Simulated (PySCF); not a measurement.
**[AlF4]− (fluoroaluminate): MP2/ANO-RCC-MB (sfX2C)**

Aim: the vertical ionisation energy of [AlF4]− (fluoroaluminate) at MP2/ANO-RCC-MB (sfX2C), from 2 runs. The job is set up through a Python script.

Program for the calculation: PySCF 2.14.0.

### 1 The molecule

[AlF4]− has 5 atoms, charge -1, and is taken as a singlet. SMILES: `[F][Al-]([F])([F])[F]`. The shape is that of a PBE0-D4/def2-TZVPD optimisation.

Bond lengths: F1–Al2 1.689 Å, Al2–F3 1.689 Å, Al2–F4 1.689 Å, Al2–F5 1.689 Å. Angles: F1–Al2–F3 109.5°, F1–Al2–F4 109.5°, F1–Al2–F5 109.5°, F3–Al2–F4 109.5°, F3–Al2–F5 109.5°, F4–Al2–F5 109.5°.

### 2 A single-point energy at MP2/ANO-RCC-MB (sfX2C)

calc.py reads:

```python
from pyscf import gto, scf, mp

mol = gto.M(
    atom=[
    ('F', (-0.101500, -0.294000, 1.660000)),
    ('Al', (-0.000000, 0.000000, 0.000000)),
    ('F', (-1.343000, 0.895800, -0.496200)),
    ('F', (0.034500, -1.469900, -0.831000)),
    ('F', (1.409900, 0.868100, -0.332800)),
],
    spin=0,
    basis='ano-rcc-mb',
    max_memory=1860,
    verbose=3,
    charge=-1,
)

hf = scf.RHF(mol)
hf = hf.x2c()
hf.conv_tol = 1e-10
hf.kernel()
if not hf.converged:
    hf = hf.newton().run(hf.mo_coeff, hf.mo_occ)

pt = mp.MP2(hf, frozen=9).run()
etot = pt.e_tot
print('E(%s) = %.9f' % ('MP2', etot))
```

The run is started by

```bash
$ OMP_NUM_THREADS=1 python calc.py
```

Log:

```text
converged SCF energy = -640.685318537386
E(RMP2) = -640.741980712948  E_corr = -0.0566621755625391
E(SCS-RMP2) = -640.742097341234  E_corr = -0.056778803848388
E(MP2) = -640.741980713
```

Wall time 3.3 s (1 thread of Arm Neoverse V1, shared host); peak memory 0.14 GiB.

### 3 Doublet neutral AlF4

calc.py reads:

```python
from pyscf import gto, mp

molecule = gto.M(
    atom='''
F     -0.191807    -0.555579     3.136945
Al     0.000000     0.000000     0.000000
F     -2.537902     1.692817    -0.937682
F      0.065196    -2.777708    -1.570362
F      2.664325     1.640471    -0.628901
''',
    basis='ano-rcc-mb',
    max_memory=1860,
    unit='bohr',
    verbose=3,
    spin=1,
)

myscf = molecule.UHF()
myscf = myscf.x2c()
myscf.conv_tol = 1e-10
myscf.kernel()
if not myscf.converged:
    myscf = myscf.newton().run(myscf.mo_coeff, myscf.mo_occ)

pt = mp.MP2(myscf, frozen=9).run()
e_tot = pt.e_tot
print(f'total energy: {e_tot:.8f} hartree')
```

The run is started by

```bash
$ OMP_NUM_THREADS=1 python calc.py
```

Log:

```text
converged SCF energy = -640.392323662899  <S^2> = 0.7723301  2S+1 = 2.0222068
E(UMP2) = -640.486539185006  E_corr = -0.0942155221064977
E(SCS-UMP2) = -640.479288570852  E_corr = -0.0869649079527121
total energy: -640.48653919 hartree
```

Run time: 3.3 s. Hardware: 1 thread of Arm Neoverse V1, shared host; peak memory 0.14 GiB.

### 4 What came out

At MP2/ANO-RCC-MB (sfX2C), 9 core orbitals frozen:

| quantity | value |
| --- | --- |
| singlet [AlF4]−: total energy | -640.74198 Eh |
| singlet [AlF4]−: HOMO energy (Hartree–Fock orbitals) | -8.67 eV |
| singlet [AlF4]−: LUMO energy (Hartree–Fock orbitals) | 13.06 eV |
| singlet [AlF4]−: HOMO–LUMO gap (to an unbound level, set by the basis) | 21.73 eV |
| singlet [AlF4]−: correlation energy (9 core orbitals frozen) | -56.7 mEh |
| doublet neutral AlF4: total energy | -640.48654 Eh |
| doublet neutral AlF4: dipole moment (Hartree–Fock density) | 1.96 D |
| doublet neutral AlF4: HOMO energy (Hartree–Fock orbitals) (highest over α and β) | -13.64 eV |
| doublet neutral AlF4: LUMO energy (Hartree–Fock orbitals) (lowest over α and β) | -7.31 eV |
| doublet neutral AlF4: correlation energy (9 core orbitals frozen) | -94.2 mEh |
| doublet neutral AlF4: ⟨S²⟩ of the reference determinant | 0.772 |
| vertical detachment energy (to the doublet neutral) | 6.951 eV |

Removing an electron at fixed nuclei costs 6.95 eV (671 kJ/mol). In a minimal basis such a difference can be off by several eV, whatever the method.
